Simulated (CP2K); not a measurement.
# CH2NOSn (SMILES O=C=[N][SnH2]): UPBE/DZVP-MOLOPT-SR-GTH (core potential)

Aim: the vertical doublet–quartet gap of CH2NOSn at UPBE/DZVP-MOLOPT-SR-GTH (core potential), from 2 runs. 

The results are computed with CP2K 2026.2.

3 further runs of the same task are left out: 1 that didn't finish, 2 set aside as unsound or not needed.

## 1. The structure to begin with

CH2NOSn: 6 atoms, total charge 0, spin state doublet. As SMILES, `O=C=[N][SnH2]`. The coordinates come from a PBE0-D4/def2-TZVP relaxation.

Bond lengths: O1–C2 1.169 Å, C2–N3 1.200 Å, N3–Sn4 2.028 Å, Sn4–H5 1.720 Å, Sn4–H6 1.722 Å. Angles: O1–C2–N3 177.0°, C2–N3–Sn4 143.1°, N3–Sn4–H5 103.3°, N3–Sn4–H6 104.0°, H5–Sn4–H6 112.0°.

## 2. The energy at UPBE/DZVP-MOLOPT-SR-GTH (core potential)

molecule.xyz

```xyz
6

O      1.570300    -2.129800     1.227400
C      1.069400    -1.201300     0.724700
N      0.608600    -0.217300     0.215700
Sn    -1.068500     0.526400    -0.649600
H     -0.474600     1.299100    -2.067100
H     -1.663100     1.659000     0.502600
```

run.inp

```
&GLOBAL
    PROJECT_NAME run
    RUN_TYPE ENERGY
    PRINT_LEVEL MEDIUM
&END GLOBAL

&FORCE_EVAL
    METHOD Quickstep
    &DFT
        BASIS_SET_FILE_NAME BASIS_MOLOPT
        POTENTIAL_FILE_NAME GTH_POTENTIALS
        MULTIPLICITY 2
        UNRESTRICTED_KOHN_SHAM T
        &QS
            METHOD GPW
            EPS_DEFAULT 1.0E-10
        &END QS
        &MGRID
            CUTOFF 400
            REL_CUTOFF 50
            NGRIDS 4
        &END MGRID
        &POISSON
            PERIODIC NONE
            POISSON_SOLVER MULTIPOLE
        &END POISSON
        &SCF
            SCF_GUESS ATOMIC
            EPS_SCF 1.0E-06
            MAX_SCF 30
            &OT
                MINIMIZER DIIS
                PRECONDITIONER FULL_ALL
            &END OT
            &OUTER_SCF
                EPS_SCF 1.0E-06
                MAX_SCF 8
            &END OUTER_SCF
        &END SCF
        &XC
            &XC_FUNCTIONAL PBE
            &END XC_FUNCTIONAL
        &END XC
        &PRINT
            &MOMENTS
                PERIODIC F
                REFERENCE COM
                MAX_MOMENT 1
            &END MOMENTS
            &MO_CUBES
                NLUMO 1
                NHOMO -1
                WRITE_CUBE F
            &END MO_CUBES
            &HIRSHFELD OFF
            &END HIRSHFELD
        &END PRINT
    &END DFT
    &SUBSYS
        &CELL
            ABC 10.2 10.8 10.3
            PERIODIC NONE
        &END CELL
        &TOPOLOGY
            COORD_FILE_NAME molecule.xyz
            COORD_FILE_FORMAT XYZ
            &CENTER_COORDINATES
            &END CENTER_COORDINATES
        &END TOPOLOGY
        &KIND O
            BASIS_SET DZVP-MOLOPT-SR-GTH-q6
            POTENTIAL GTH-PBE-q6
        &END KIND
        &KIND C
            BASIS_SET DZVP-MOLOPT-SR-GTH-q4
            POTENTIAL GTH-PBE-q4
        &END KIND
        &KIND N
            BASIS_SET DZVP-MOLOPT-SR-GTH-q5
            POTENTIAL GTH-PBE-q5
        &END KIND
        &KIND Sn
            BASIS_SET DZVP-MOLOPT-SR-GTH-q4
            POTENTIAL GTH-PBE-q4
        &END KIND
        &KIND H
            BASIS_SET DZVP-MOLOPT-SR-GTH-q1
            POTENTIAL GTH-PBE-q1
        &END KIND
    &END SUBSYS
&END FORCE_EVAL
```

Run with:

```bash
OMP_NUM_THREADS=1 cp2k.psmp run.inp > run.out
```

Log, shortened:

```text
CP2K| version string:                                       CP2K version 2026.2
[...]
 GLOBAL| Method name                                                        CP2K
[...]
 GLOBAL| Run type                                                         ENERGY
[...]
 DFT| Spin unrestricted (spin-polarized) Kohn-Sham calculation               UKS
 DFT| Multiplicity                                                             2
[...]
 DFT| Charge                                                                   0
[...]
 FUNCTIONAL| PBE:
 QS| Method:                                                                 GPW
[...]
 QS| Density cutoff [a.u.]:                                                200.0
[...]
 QS| Relative density cutoff [a.u.]:                                        25.0
[...]
                             - Atoms:                                          6
[...]
                             - Spherical basis functions:                     62
[...]
 Number of electrons:                                                         11
[...]
     1 OT DIIS     0.15E+00    2.0     0.11219896       -33.6927867417 -3.37E+01
[...]
     6 OT DIIS     0.15E+00    2.3     0.00000052       -36.2393390685 -5.20E-10
  *** SCF run converged in     6 steps ***
[...]
  Overlap energy of the core charge distribution:               0.00000471987330
  Self energy of the core charge distribution:                -89.99313989280537
  Core Hamiltonian energy:                                     25.88149300803141
  Hartree energy:                                              37.29519207978631
  Exchange-correlation energy:                                 -9.42288898343069
  Total energy:                                               -36.23933906854504
[...]
                     Mulliken Population Analysis
 #  Atom  Element  Kind  Atomic population (alpha,beta) Net charge  Spin moment
       1     O        1         3.094618     3.060655    -0.155273     0.033963
       2     C        2         1.805629     1.786281     0.408091     0.019348
       3     N        3         2.835631     2.807361    -0.642992     0.028270
       4     Sn       4         2.276070     1.502174     0.221756     0.773896
       5     H        5         0.493787     0.422042     0.084172     0.071745
       6     H        5         0.494266     0.421488     0.084246     0.072778
 # Total charge and spin       11.000000    10.000000    -0.000000     1.000000
[...]
  Dipole moment [Debye]
    X= -0.2533296E+01 Y=  0.1642366E+01 Z= -0.1494261E+01  Total=      3.3686450
[...]
 HOMO - LUMO gap [eV] :    2.628097
 ENERGY| Total FORCE_EVAL ( QS ) energy [hartree]            -36.239339068545036
[...]
```

It took 85 s on 1 thread of Arm Neoverse V2, shared host; peak memory 1.1 GiB.

## 3. The quartet

gas.inp

```
&global
 project gas
 run_type ENERGY
 print_level MEDIUM
&end

&force_eval
 method QS
 &dft
  basis_set_file_name BASIS_MOLOPT
  potential_file_name GTH_POTENTIALS
  charge 0
  multiplicity 4
  lsd T
  &qs
   method GPW
   eps_default 1.0E-10
  &end
  &mgrid
   cutoff 400
   rel_cutoff 50
   ngrids 4
  &end
  ! cluster boundary conditions
  &poisson
   periodic NONE
   poisson_solver MULTIPOLE
  &end
  &scf
   scf_guess ATOMIC
   eps_scf 1.0E-06
   max_scf 50
   &ot ON
    minimizer DIIS
    preconditioner FULL_ALL
   &end
   &outer_scf
    eps_scf 1.0E-06
    max_scf 5
   &end
  &end
  ! functional
  &xc
   &xc_functional PBE
   &end
  &end
  &print
   &moments
    periodic F
    reference COM
    max_moment 1
   &end
   &mo_cubes
    nlumo 1
    nhomo -1
    write_cube F
   &end
   &hirshfeld OFF
   &end
  &end
 &end
 &subsys
  ! vacuum box
  &cell
   abc [angstrom] 10.2 10.8 10.3
   periodic NONE
  &end
  &coord
   SCALED T
   O    0.65850000   0.32459259   0.65992718
   C    0.60939216   0.41056481   0.61112136
   N    0.56421569   0.50167593   0.56170388
   Sn   0.39979412   0.57053704   0.47769417
   H    0.45801961   0.64208333   0.34007282
   H    0.34150000   0.67540741   0.58955825
  &end
  &kind O
   basis_set DZVP-MOLOPT-SR-GTH-q6
   potential GTH-PBE-q6
  &end
  &kind C
   basis_set DZVP-MOLOPT-SR-GTH-q4
   potential GTH-PBE-q4
  &end
  &kind N
   basis_set DZVP-MOLOPT-SR-GTH-q5
   potential GTH-PBE-q5
  &end
  &kind Sn
   basis_set DZVP-MOLOPT-SR-GTH-q4
   potential GTH-PBE-q4
  &end
  &kind H
   basis_set DZVP-MOLOPT-SR-GTH-q1
   potential GTH-PBE-q1
  &end
 &end
&end
```

Run with:

```bash
OMP_NUM_THREADS=1 cp2k.psmp gas.inp > gas.out
```

Log, shortened:

```text
CP2K| version string:                                       CP2K version 2026.2
[...]
 GLOBAL| Method name                                                        CP2K
[...]
 GLOBAL| Run type                                                         ENERGY
[...]
 DFT| Spin unrestricted (spin-polarized) Kohn-Sham calculation               UKS
 DFT| Multiplicity                                                             4
[...]
 DFT| Charge                                                                   0
[...]
 FUNCTIONAL| PBE:
 QS| Method:                                                                 GPW
[...]
 QS| Density cutoff [a.u.]:                                                200.0
[...]
 QS| Relative density cutoff [a.u.]:                                        25.0
[...]
                             - Atoms:                                          6
[...]
                             - Spherical basis functions:                     62
[...]
 Number of electrons:                                                         12
[...]
     1 OT DIIS     0.15E+00    2.0     0.12227601       -33.7614444629 -3.38E+01
[...]
     5 OT DIIS     0.15E+00    2.4     0.00000072       -36.0331573034 -2.01E-09
  *** SCF run converged in     5 steps ***
[...]
  Overlap energy of the core charge distribution:               0.00000471987018
  Self energy of the core charge distribution:                -89.99313989280537
  Core Hamiltonian energy:                                     25.95861196676443
  Hartree energy:                                              37.37182177272267
  Exchange-correlation energy:                                 -9.37045586996268
  Total energy:                                               -36.03315730341079
[...]
  Dipole moment [Debye]
    X=  0.6058749E+00 Y=  0.1968581E-01 Z=  0.2302467E+00  Total=      0.6484486
[...]
 HOMO - LUMO gap [eV] :    0.858461
 ENERGY| Total FORCE_EVAL ( QS ) energy [hartree]            -36.033157303410789
[...]
```

It took 2.2 min on 1 thread of Arm Neoverse V2, shared host; peak memory 1.1 GiB.

## 4. Results

Level: UPBE/DZVP-MOLOPT-SR-GTH (core potential).

```
                                        quantity         value
                           doublet: total energy  -36.23934 Eh
                          doublet: dipole moment        3.37 D
     doublet: HOMO energy (highest over α and β)      -5.56 eV
      doublet: LUMO energy (lowest over α and β)      -4.18 eV
                                   doublet: ⟨S²⟩         0.752
                           quartet: total energy  -36.03316 Eh
                          quartet: dipole moment        0.65 D
     quartet: HOMO energy (highest over α and β)      -1.66 eV
                                   quartet: ⟨S²⟩         3.755
vertical energy of the quartet above the doublet      5.610 eV
```

At this shape the quartet lies 5.61 eV (129 kcal/mol) above the doublet.
